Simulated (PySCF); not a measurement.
# CH6B2O2: NMR shifts and spin-spin couplings at several levels of theory

How much do the NMR shifts and spin-spin couplings of CH6B2O2 (`BOBOC`) depend on the level of theory, and what does each level cost?

Programs: PySCF 2.14.0, with density-fitted response routines of our own. Each step states its level of theory. These are calculated values for one molecule in the gas phase, unless marked as measured. Atoms are numbered from 0 throughout.

## Step 1: Starting geometry

11 atoms, charge 0, multiplicity 1; geometry from: GFN2-xTB. The atoms were then displaced at random by about 0.01 Å, so the start is not that level's minimum.

Bonds of the start (Å): B0–O1 1.33, O1–B2 1.34, B2–O3 1.30, O3–C4 1.42, B0–H5 1.18, B0–H6 1.16, B2–H7 1.18, C4–H8 1.11, C4–H9 1.10, C4–H10 1.08.

## Step 2: Relaxing the molecule at PBE0-D3(BJ)/def2-SVP

The job: settings as JSON, then the geometry in Å.

```
{"job": {"xc": "PBE0", "basis": "def2-SVP", "d3": "d3bj", "grid": 1, "shake": 0.01, "kind": "geom"}, "charge": 0, "multiplicity": 1}
B      2.030250    -0.397600     0.216560
O      1.050180     0.306230    -0.349050
B      0.004150     0.951450    -0.872780
O     -1.226010     0.689170    -0.541360
C     -1.640760    -0.320610     0.370290
H      2.482760     0.015720     1.222530
H      2.406770    -1.367360    -0.298490
H      0.197300     1.820710    -1.652300
H     -0.831550    -0.551920     1.095140
H     -2.504750     0.050740     0.947760
H     -1.930220    -1.222370    -0.153970
```

On the command line:

```console
$ OMP_NUM_THREADS=1 python probes_run.py task.json out
```

The driver reads the jobs from task.json and runs them one after another.

Output:

```text
step   0  E = -241.50429995  max force = 0.052951
step   1  E = -241.50860723  max force = 0.022403
step   2  E = -241.50890637  max force = 0.012905
step   3  E = -241.50928059  max force = 0.009374
step   4  E = -241.50960224  max force = 0.001521
step   5  E = -241.50961821  max force = 0.000767
step   6  E = -241.50963151  max force = 0.000761
step   7  E = -241.50964609  max force = 0.001480
step   8  E = -241.50966759  max force = 0.001952
step   9  E = -241.50968496  max force = 0.001291
step  10  E = -241.50969247  max force = 0.000238
optimisation converged
```

Run time: 34 s. Hardware: 1 thread of Arm Neoverse V1, shared host; peak memory 0.4 GiB.

The steps of the relaxation:

| step | energy from step 0 (eV) | largest force component (eV/Å) |
| --- | --- | --- |
| 0 | 0.0000 | 2.7229 |
| 1 | -0.1172 | 1.1520 |
| 2 | -0.1253 | 0.6636 |
| 3 | -0.1355 | 0.4820 |
| 4 | -0.1443 | 0.0782 |
| 5 | -0.1447 | 0.0394 |
| 6 | -0.1451 | 0.0391 |
| 7 | -0.1455 | 0.0761 |
| 8 | -0.1461 | 0.1004 |
| 9 | -0.1465 | 0.0664 |
| 10 | -0.1467 | 0.0122 |

Distances of close pairs at the start and the end, largest changes first:

| bond | before (Å) | after (Å) | change (Å) |
| --- | --- | --- | --- |
| B0–H6 | 1.161 | 1.212 | +0.052 |
| B2–O3 | 1.301 | 1.347 | +0.047 |
| B0–H5 | 1.178 | 1.212 | +0.034 |
| B2–H7 | 1.183 | 1.205 | +0.022 |
| C4–H10 | 1.083 | 1.102 | +0.019 |
| O3–C4 | 1.422 | 1.404 | -0.018 |
| O1–B2 | 1.336 | 1.352 | +0.016 |
| C4–H8 | 1.111 | 1.101 | -0.009 |

The end geometry stands in the next job.

| at the end point | value |
| --- | --- |
| point group (found at 0.08 Å tolerance) | C1 |
| rotational constants (GHz, main isotopes) | 12.091, 3.225, 2.649 |
| dipole moment (D) | 1.46 |

## Step 3: Nuclear shieldings: PBE0/6-31G*

The job: settings as JSON, then the geometry in Å.

```
{"job": {"kind": "nmr", "xc": "PBE0", "basis": "6-31G*", "pop": true}, "charge": 0, "multiplicity": 1}
B      1.758159    -0.581538     0.413118
O      0.627073    -0.055459    -0.056352
B     -0.438959     0.532695    -0.644572
O     -1.702454     0.235397    -0.283457
C     -2.041715    -0.691030     0.715918
H      2.300307    -0.056077     1.361654
H      2.203175    -1.581409    -0.108413
H     -0.270360     1.351617    -1.512738
H     -1.193269    -0.925066     1.377978
H     -2.859048    -0.273079     1.321801
H     -2.397138    -1.626688     0.255658
```

With the program's defaults for keys left out, this is: GIAO PBE0/6-31G* NMR shielding, non-relativistic, gas phase.

Output:

```text
coarse grid: 9152 points
cycle   1  E = -241.6141973915  dE =  4.824e-01  |g| = 7.238e-01  |ddm| = 2.885e+00
cycle   2  E = -241.4801468910  dE =  1.341e-01  |g| = 1.109e+00  |ddm| = 1.249e+00
cycle   3  E = -241.7129747040  dE = -2.328e-01  |g| = 5.644e-02  |ddm| = 8.018e-01
cycle   4  E = -241.7134161332  dE = -4.414e-04  |g| = 3.703e-02  |ddm| = 5.982e-02
cycle   5  E = -241.7136616041  dE = -2.455e-04  |g| = 1.054e-02  |ddm| = 2.884e-02
cycle   6  E = -241.7136826282  dE = -2.102e-05  |g| = 1.709e-03  |ddm| = 7.752e-03
cycle   7  E = -241.7136833337  dE = -7.055e-07  |g| = 2.713e-04  |ddm| = 1.520e-03
final grid: 88272 points
cycle   8  E = -241.6767901681  dE = -1.353e-05  |g| = 8.212e-03  |ddm| = 1.563e-02
cycle   9  E = -241.6767803003  dE =  9.868e-06  |g| = 1.121e-02  |ddm| = 1.169e-02
cycle  10  E = -241.6768040002  dE = -2.370e-05  |g| = 9.059e-04  |ddm| = 6.920e-03
cycle  11  E = -241.6768041998  dE = -1.996e-07  |g| = 1.593e-04  |ddm| = 8.914e-04
cycle  12  E = -241.6768042052  dE = -5.332e-09  |g| = 4.227e-05  |ddm| = 1.334e-04
cycle  13  E = -241.6768042054  dE = -2.050e-10  |g| = 2.860e-05  |ddm| = 4.226e-05
converged SCF energy = -241.6768042054

GIAO shielding tensors (ppm)
atom      isotropic    diamagn.    paramagn.     s11        s22        s33       span
  0 B       70.803     198.701    -127.898     27.107     71.911    113.391     86.284
  1 O       88.268     386.739    -298.472    -31.036     78.900    216.939    247.975
  2 B       93.062     200.990    -107.928     77.122     96.616    105.447     28.326
  3 O      238.936     386.265    -147.329    115.476    246.090    355.241    239.765
  4 C      146.373     245.072     -98.699    118.984    131.065    189.070     70.086
  5 H       26.247      30.011      -3.765     25.622     26.050     27.068      1.446
  6 H       26.235      29.932      -3.696     25.611     26.023     27.072      1.460
  7 H       27.336      29.971      -2.635     24.548     26.675     30.786      6.238
  8 H       28.123      29.686      -1.564     23.841     28.118     32.410      8.569
  9 H       28.496      28.081       0.415     24.696     26.929     33.862      9.166
 10 H       28.563      28.341       0.222     24.916     26.531     34.243      9.328
```

It took 5.8 s on 1 thread of Arm Neoverse V1, shared host; peak memory 0.45 GiB.

The references, computed at this level on geometries of the same kind, shield at (ppm): 1H TMS 31.96, 13C TMS 194.1, 17O H2O 324.2, 11B BF3·OEt2 112.3. Their shielding less the atom's gives the shift. The references are single molecules in the gas phase, so shifts against H2O, NH3, PH3, H3PO4 or CFCl3 are not on the usual liquid scales and can be off by tens of ppm. Atoms listed in one row are averaged.

| atoms | environment | σ (ppm) | δ (ppm) |
| --- | --- | --- | --- |
| C4 | methyl carbon bonded to O | 146.4 | 47.8 |
| H5, H6 | hydrogen on a boron bonded to O | 26.24 | 5.72 |
| H7 | hydrogen on a boron bonded to 2 O | 27.34 | 4.63 |
| H8, H9, H10 | hydrogen on a methyl carbon bonded to O | 28.39 | 3.57 |
| B0 | boron bonded to O, 2 H | 70.8 | 41.4 |
| B2 | boron bonded to 2 O, H | 93.1 | 19.2 |
| O1 | oxygen bonded to 2 B | 88.3 | 235.9 |
| O3 | oxygen bonded to C, B | 238.9 | 85.2 |

Charges from the same density, by scheme (e):

| atoms | Mulliken | IAO | Hirshfeld | ESP fit |
| --- | --- | --- | --- | --- |
| B0 | 0.16 | 0.18 | 0.18 | 0.27 |
| O1 | -0.27 | -0.37 | -0.16 | -0.17 |
| B2 | 0.36 | 0.39 | 0.21 | 0.37 |
| O3 | -0.39 | -0.38 | -0.17 | -0.32 |
| C4 | -0.29 | -0.20 | -0.01 | -0.12 |

Mayer bond orders: B0–O1 1.29, O1–B2 1.10, B2–O3 1.25, O3–C4 0.91.

## Step 4: Nuclear shieldings: PBE0/6-311+G(2d,p)

Settings changed since step 3:

```diff
@@ -1,2 +1,2 @@
-{"job": {"kind": "nmr", "xc": "PBE0", "basis": "6-31G*", "pop": true}, "charge": 0, "multiplicity": 1}
+{"job": {"kind": "nmr", "xc": "PBE0", "basis": "6-311+G(2d,p)", "pop": true}, "charge": 0, "multiplicity": 1}
 B      1.758159    -0.581538     0.413118
```

Method: GIAO PBE0/6-311+G(2d,p) NMR shielding, non-relativistic, gas phase.

Output:

```text
coarse grid: 9152 points
cycle   1  E = -241.6444824317  dE =  4.952e-01  |g| = 7.707e-01  |ddm| = 3.618e+00
cycle   2  E = -241.4794556870  dE =  1.650e-01  |g| = 1.226e+00  |ddm| = 1.112e+00
cycle   3  E = -241.7482805904  dE = -2.688e-01  |g| = 6.547e-02  |ddm| = 7.166e-01
cycle   4  E = -241.7489421073  dE = -6.615e-04  |g| = 3.648e-02  |ddm| = 8.544e-02
cycle   5  E = -241.7491530731  dE = -2.110e-04  |g| = 1.430e-02  |ddm| = 2.766e-02
cycle   6  E = -241.7491874680  dE = -3.439e-05  |g| = 2.250e-03  |ddm| = 8.188e-03
cycle   7  E = -241.7491885546  dE = -1.087e-06  |g| = 3.783e-04  |ddm| = 1.788e-03
final grid: 88272 points
cycle   8  E = -241.7538145084  dE = -4.200e-05  |g| = 9.896e-03  |ddm| = 5.367e-02
cycle   9  E = -241.7537985855  dE =  1.592e-05  |g| = 1.384e-02  |ddm| = 1.206e-02
cycle  10  E = -241.7538308744  dE = -3.229e-05  |g| = 1.125e-03  |ddm| = 7.129e-03
cycle  11  E = -241.7538311446  dE = -2.703e-07  |g| = 2.449e-04  |ddm| = 1.061e-03
cycle  12  E = -241.7538311573  dE = -1.267e-08  |g| = 6.465e-05  |ddm| = 1.813e-04
cycle  13  E = -241.7538311582  dE = -9.201e-10  |g| = 1.957e-05  |ddm| = 6.444e-05
converged SCF energy = -241.7538311582

GIAO shielding tensors (ppm)
atom      isotropic    diamagn.    paramagn.     s11        s22        s33       span
  0 B       59.997     189.475    -129.478     11.715     59.801    108.474     96.759
  1 O       58.388     399.427    -341.039    -68.464     47.269    196.359    264.823
  2 B       82.807     193.313    -110.506     64.174     86.606     97.639     33.465
  3 O      225.272     376.886    -151.613    100.065    233.664    342.089    242.024
  4 C      137.818     242.251    -104.433    107.047    121.397    185.009     77.962
  5 H       25.853      29.293      -3.440     25.289     25.741     26.527      1.238
  6 H       25.845      29.312      -3.467     25.264     25.724     26.546      1.282
  7 H       26.914      27.834      -0.921     24.019     26.545     30.176      6.157
  8 H       27.555      30.246      -2.690     23.477     27.400     31.789      8.313
  9 H       28.106      28.959      -0.853     24.376     26.394     33.549      9.173
 10 H       28.183      29.074      -0.890     24.513     26.089     33.947      9.434
```

It took 14 s on 1 thread of Arm Neoverse V1, shared host; peak memory 0.8 GiB.

This run: δ C4 48.6, B0 42.4, B2 19.6, O1 268.2, H5 5.66, H7 4.60 ppm (means over like atoms).

## Step 5: Shielding tensors: PBE0/def2-SVP

Settings changed since step 4:

```diff
@@ -1,2 +1,2 @@
-{"job": {"kind": "nmr", "xc": "PBE0", "basis": "6-311+G(2d,p)", "pop": true}, "charge": 0, "multiplicity": 1}
+{"job": {"kind": "nmr", "xc": "PBE0", "basis": "def2-SVP", "pop": true}, "charge": 0, "multiplicity": 1}
 B      1.758159    -0.581538     0.413118
```

With the program's defaults for keys left out, this is: GIAO PBE0/def2-SVP NMR shielding, non-relativistic, gas phase.

Output:

```text
coarse grid: 9152 points
cycle   1  E = -241.3614845957  dE =  4.560e-01  |g| = 7.098e-01  |ddm| = 3.284e+00
cycle   2  E = -241.2294705179  dE =  1.320e-01  |g| = 1.096e+00  |ddm| = 1.358e+00
cycle   3  E = -241.4556724557  dE = -2.262e-01  |g| = 5.621e-02  |ddm| = 8.819e-01
cycle   4  E = -241.4561295497  dE = -4.571e-04  |g| = 3.495e-02  |ddm| = 6.341e-02
cycle   5  E = -241.4563436198  dE = -2.141e-04  |g| = 1.071e-02  |ddm| = 2.916e-02
cycle   6  E = -241.4563647578  dE = -2.114e-05  |g| = 1.601e-03  |ddm| = 8.182e-03
cycle   7  E = -241.4563653961  dE = -6.383e-07  |g| = 2.114e-04  |ddm| = 1.745e-03
final grid: 88272 points
cycle   8  E = -241.5043849904  dE = -2.176e-05  |g| = 9.041e-03  |ddm| = 1.900e-02
cycle   9  E = -241.5043704473  dE =  1.454e-05  |g| = 1.284e-02  |ddm| = 1.396e-02
cycle  10  E = -241.5044009589  dE = -3.051e-05  |g| = 8.636e-04  |ddm| = 8.617e-03
cycle  11  E = -241.5044011436  dE = -1.847e-07  |g| = 1.614e-04  |ddm| = 9.355e-04
cycle  12  E = -241.5044011486  dE = -5.017e-09  |g| = 5.886e-05  |ddm| = 1.602e-04
cycle  13  E = -241.5044011491  dE = -4.752e-10  |g| = 3.278e-05  |ddm| = 5.695e-05
cycle  14  E = -241.5044011493  dE = -2.212e-10  |g| = 3.526e-06  |ddm| = 2.764e-05
converged SCF energy = -241.5044011493

GIAO shielding tensors (ppm)
atom      isotropic    diamagn.    paramagn.     s11        s22        s33       span
  0 B       66.609     200.004    -133.395     21.190     65.561    113.076     91.886
  1 O       81.921     381.679    -299.757    -49.243     73.183    221.824    271.067
  2 B       89.338     206.351    -117.013     73.048     91.396    103.570     30.522
  3 O      236.811     385.014    -148.203    111.131    238.597    360.704    249.574
  4 C      146.703     242.821     -96.118    118.763    130.787    190.561     71.798
  5 H       25.842      30.445      -4.603     25.224     25.735     26.568      1.344
  6 H       25.837      30.353      -4.516     25.195     25.741     26.574      1.380
  7 H       27.008      30.895      -3.887     24.123     26.271     30.629      6.506
  8 H       27.571      30.865      -3.294     23.322     27.522     31.868      8.547
  9 H       27.942      27.334       0.607     24.077     26.179     33.568      9.491
 10 H       28.039      28.126      -0.087     24.354     25.836     33.926      9.573
```

Wall time 6.7 s (1 thread of Arm Neoverse V1, shared host); peak memory 0.51 GiB.

This run: δ C4 47.0, B0 44.1, B2 21.3, O1 261.1, H5 5.50, H7 4.33 ppm (means over like atoms).

## Step 6: Nuclear shieldings: PBE0/def2-TZVP

Settings changed since step 5:

```diff
@@ -1,2 +1,2 @@
-{"job": {"kind": "nmr", "xc": "PBE0", "basis": "def2-SVP", "pop": true}, "charge": 0, "multiplicity": 1}
+{"job": {"kind": "nmr", "xc": "PBE0", "basis": "def2-TZVP", "pop": true}, "charge": 0, "multiplicity": 1}
 B      1.758159    -0.581538     0.413118
```

Method: GIAO PBE0/def2-TZVP NMR shielding, non-relativistic, gas phase.

Output:

```text
coarse grid: 9152 points
cycle   1  E = -241.6730960679  dE =  4.895e-01  |g| = 7.800e-01  |ddm| = 2.489e+00
cycle   2  E = -241.5092419182  dE =  1.639e-01  |g| = 1.231e+00  |ddm| = 1.089e+00
cycle   3  E = -241.7781001201  dE = -2.689e-01  |g| = 6.678e-02  |ddm| = 7.132e-01
cycle   4  E = -241.7787794559  dE = -6.793e-04  |g| = 3.812e-02  |ddm| = 5.797e-02
cycle   5  E = -241.7790118583  dE = -2.324e-04  |g| = 1.416e-02  |ddm| = 2.374e-02
cycle   6  E = -241.7790457051  dE = -3.385e-05  |g| = 2.214e-03  |ddm| = 7.997e-03
cycle   7  E = -241.7790467549  dE = -1.050e-06  |g| = 3.984e-04  |ddm| = 1.760e-03
final grid: 88272 points
cycle   8  E = -241.7758176396  dE = -7.246e-05  |g| = 9.284e-03  |ddm| = 9.538e-02
cycle   9  E = -241.7758042361  dE =  1.340e-05  |g| = 1.295e-02  |ddm| = 1.046e-02
cycle  10  E = -241.7758326008  dE = -2.836e-05  |g| = 1.054e-03  |ddm| = 5.944e-03
cycle  11  E = -241.7758328384  dE = -2.376e-07  |g| = 2.425e-04  |ddm| = 9.121e-04
cycle  12  E = -241.7758328504  dE = -1.203e-08  |g| = 6.472e-05  |ddm| = 1.660e-04
cycle  13  E = -241.7758328514  dE = -9.963e-10  |g| = 1.559e-05  |ddm| = 5.801e-05
converged SCF energy = -241.7758328514

GIAO shielding tensors (ppm)
atom      isotropic    diamagn.    paramagn.     s11        s22        s33       span
  0 B       59.540     201.728    -142.188     10.727     59.818    108.074     97.347
  1 O       57.051     384.858    -327.807    -71.705     45.038    197.820    269.525
  2 B       83.031     202.838    -119.807     64.303     86.637     98.154     33.852
  3 O      224.935     382.489    -157.555     97.002    232.809    344.993    247.992
  4 C      137.215     244.455    -107.239    106.135    120.742    184.769     78.634
  5 H       25.814      30.269      -4.455     25.228     25.751     26.461      1.233
  6 H       25.812      30.173      -4.361     25.201     25.745     26.490      1.288
  7 H       26.875      29.688      -2.813     23.980     26.563     30.081      6.101
  8 H       27.609      30.112      -2.504     23.725     27.330     31.771      8.045
  9 H       28.070      28.478      -0.407     24.381     26.350     33.481      9.100
 10 H       28.181      28.934      -0.753     24.572     26.065     33.907      9.335
```

It took 17 s on 1 thread of Arm Neoverse V1, shared host; peak memory 0.89 GiB.

This run: δ C4 49.4, B0 43.1, B2 19.6, O1 275.5, H5 5.67, H7 4.61 ppm (means over like atoms).

## Step 7: NMR shieldings: PBE0/cc-pVDZ

Settings changed since step 6:

```diff
@@ -1,2 +1,2 @@
-{"job": {"kind": "nmr", "xc": "PBE0", "basis": "def2-TZVP", "pop": true}, "charge": 0, "multiplicity": 1}
+{"job": {"kind": "nmr", "xc": "PBE0", "basis": "cc-pVDZ", "pop": true}, "charge": 0, "multiplicity": 1}
 B      1.758159    -0.581538     0.413118
```

Method: GIAO PBE0/cc-pVDZ NMR shielding, non-relativistic, gas phase.

Output:

```text
coarse grid: 9152 points
cycle   1  E = -241.5844783528  dE =  5.198e-01  |g| = 7.150e-01  |ddm| = 6.257e+00
cycle   2  E = -241.4465969272  dE =  1.379e-01  |g| = 1.114e+00  |ddm| = 2.177e+00
cycle   3  E = -241.6799204792  dE = -2.333e-01  |g| = 5.707e-02  |ddm| = 1.299e+00
cycle   4  E = -241.6803812248  dE = -4.607e-04  |g| = 3.709e-02  |ddm| = 1.163e-01
cycle   5  E = -241.6806250573  dE = -2.438e-04  |g| = 1.076e-02  |ddm| = 5.245e-02
cycle   6  E = -241.6806465125  dE = -2.146e-05  |g| = 1.718e-03  |ddm| = 1.497e-02
cycle   7  E = -241.6806472355  dE = -7.230e-07  |g| = 2.538e-04  |ddm| = 3.759e-03
final grid: 88272 points
cycle   8  E = -241.6889235843  dE = -1.959e-05  |g| = 8.207e-03  |ddm| = 4.535e-02
cycle   9  E = -241.6889138206  dE =  9.764e-06  |g| = 1.117e-02  |ddm| = 2.540e-02
cycle  10  E = -241.6889372878  dE = -2.347e-05  |g| = 9.863e-04  |ddm| = 1.397e-02
cycle  11  E = -241.6889375203  dE = -2.325e-07  |g| = 1.668e-04  |ddm| = 1.870e-03
cycle  12  E = -241.6889375264  dE = -6.120e-09  |g| = 4.228e-05  |ddm| = 3.572e-04
cycle  13  E = -241.6889375266  dE = -2.012e-10  |g| = 2.921e-05  |ddm| = 7.663e-05
converged SCF energy = -241.6889375266

GIAO shielding tensors (ppm)
atom      isotropic    diamagn.    paramagn.     s11        s22        s33       span
  0 B       70.178     201.778    -131.601     25.105     69.468    115.959     90.854
  1 O       77.121     372.176    -295.055    -55.048     68.473    217.939    272.987
  2 B       93.078     208.450    -115.372     75.711     95.139    108.385     32.673
  3 O      233.738     381.974    -148.236    108.272    236.079    356.863    248.592
  4 C      149.198     244.337     -95.139    120.758    133.304    193.533     72.775
  5 H       25.672      30.681      -5.009     25.031     25.596     26.389      1.358
  6 H       25.664      30.600      -4.936     25.006     25.606     26.379      1.374
  7 H       26.872      31.229      -4.357     23.895     26.384     30.338      6.443
  8 H       27.308      30.816      -3.509     23.066     27.146     31.711      8.644
  9 H       27.823      27.458       0.365     23.951     26.099     33.418      9.467
 10 H       27.904      28.249      -0.345     24.142     25.766     33.803      9.661
```

Wall time 6.9 s (1 thread of Arm Neoverse V1, shared host); peak memory 0.53 GiB.

Key values: δ C4 47.6, B0 43.6, B2 20.7, O1 266.2, H5 5.62, H7 4.42 ppm (means over like atoms).

## Step 8: NMR shieldings: PBE0/cc-pVTZ

Settings changed since step 7:

```diff
@@ -1,2 +1,2 @@
-{"job": {"kind": "nmr", "xc": "PBE0", "basis": "cc-pVDZ", "pop": true}, "charge": 0, "multiplicity": 1}
+{"job": {"kind": "nmr", "xc": "PBE0", "basis": "cc-pVTZ", "pop": true}, "charge": 0, "multiplicity": 1}
 B      1.758159    -0.581538     0.413118
```

With the program's defaults for keys left out, this is: GIAO PBE0/cc-pVTZ NMR shielding, non-relativistic, gas phase.

Output:

```text
coarse grid: 9152 points
cycle   1  E = -241.6710457110  dE =  4.881e-01  |g| = 7.784e-01  |ddm| = 6.580e+00
cycle   2  E = -241.5111177152  dE =  1.599e-01  |g| = 1.225e+00  |ddm| = 2.216e+00
cycle   3  E = -241.7750152947  dE = -2.639e-01  |g| = 6.699e-02  |ddm| = 1.357e+00
cycle   4  E = -241.7756904461  dE = -6.752e-04  |g| = 3.844e-02  |ddm| = 1.216e-01
cycle   5  E = -241.7759231612  dE = -2.327e-04  |g| = 1.415e-02  |ddm| = 5.332e-02
cycle   6  E = -241.7759566205  dE = -3.346e-05  |g| = 2.218e-03  |ddm| = 1.674e-02
cycle   7  E = -241.7759576600  dE = -1.039e-06  |g| = 4.118e-04  |ddm| = 3.801e-03
final grid: 88272 points
cycle   8  E = -241.7687940677  dE = -8.105e-05  |g| = 9.471e-03  |ddm| = 8.997e-02
cycle   9  E = -241.7687801820  dE =  1.389e-05  |g| = 1.328e-02  |ddm| = 2.681e-02
cycle  10  E = -241.7688096485  dE = -2.947e-05  |g| = 1.043e-03  |ddm| = 1.496e-02
cycle  11  E = -241.7688098834  dE = -2.349e-07  |g| = 2.306e-04  |ddm| = 1.944e-03
cycle  12  E = -241.7688098940  dE = -1.056e-08  |g| = 6.555e-05  |ddm| = 4.325e-04
cycle  13  E = -241.7688098950  dE = -1.013e-09  |g| = 1.504e-05  |ddm| = 1.262e-04
cycle  14  E = -241.7688098950  dE = -2.984e-11  |g| = 6.729e-06  |ddm| = 2.131e-05
converged SCF energy = -241.7688098950

GIAO shielding tensors (ppm)
atom      isotropic    diamagn.    paramagn.     s11        s22        s33       span
  0 B       60.228     199.080    -138.852     11.984     60.112    108.589     96.606
  1 O       60.945     379.007    -318.062    -66.629     49.157    200.307    266.936
  2 B       83.366     201.971    -118.605     64.685     87.288     98.126     33.440
  3 O      225.962     386.805    -160.843     98.631    233.477    345.779    247.149
  4 C      138.214     241.747    -103.533    107.779    122.155    184.707     76.928
  5 H       25.762      29.930      -4.168     25.137     25.725     26.424      1.287
  6 H       25.759      29.896      -4.137     25.113     25.716     26.448      1.335
  7 H       26.832      29.946      -3.113     23.908     26.537     30.052      6.144
  8 H       27.365      29.730      -2.365     23.429     27.130     31.536      8.107
  9 H       27.873      28.602      -0.729     24.126     26.119     33.373      9.247
 10 H       27.987      29.020      -1.033     24.331     25.840     33.789      9.459
```

Run time: 23 s. Hardware: 1 thread of Arm Neoverse V1, shared host; peak memory 0.88 GiB.

This run: δ C4 49.1, B0 42.5, B2 19.4, O1 273.9, H5 5.53, H7 4.46 ppm (means over like atoms).

[end of part 1 of 2]
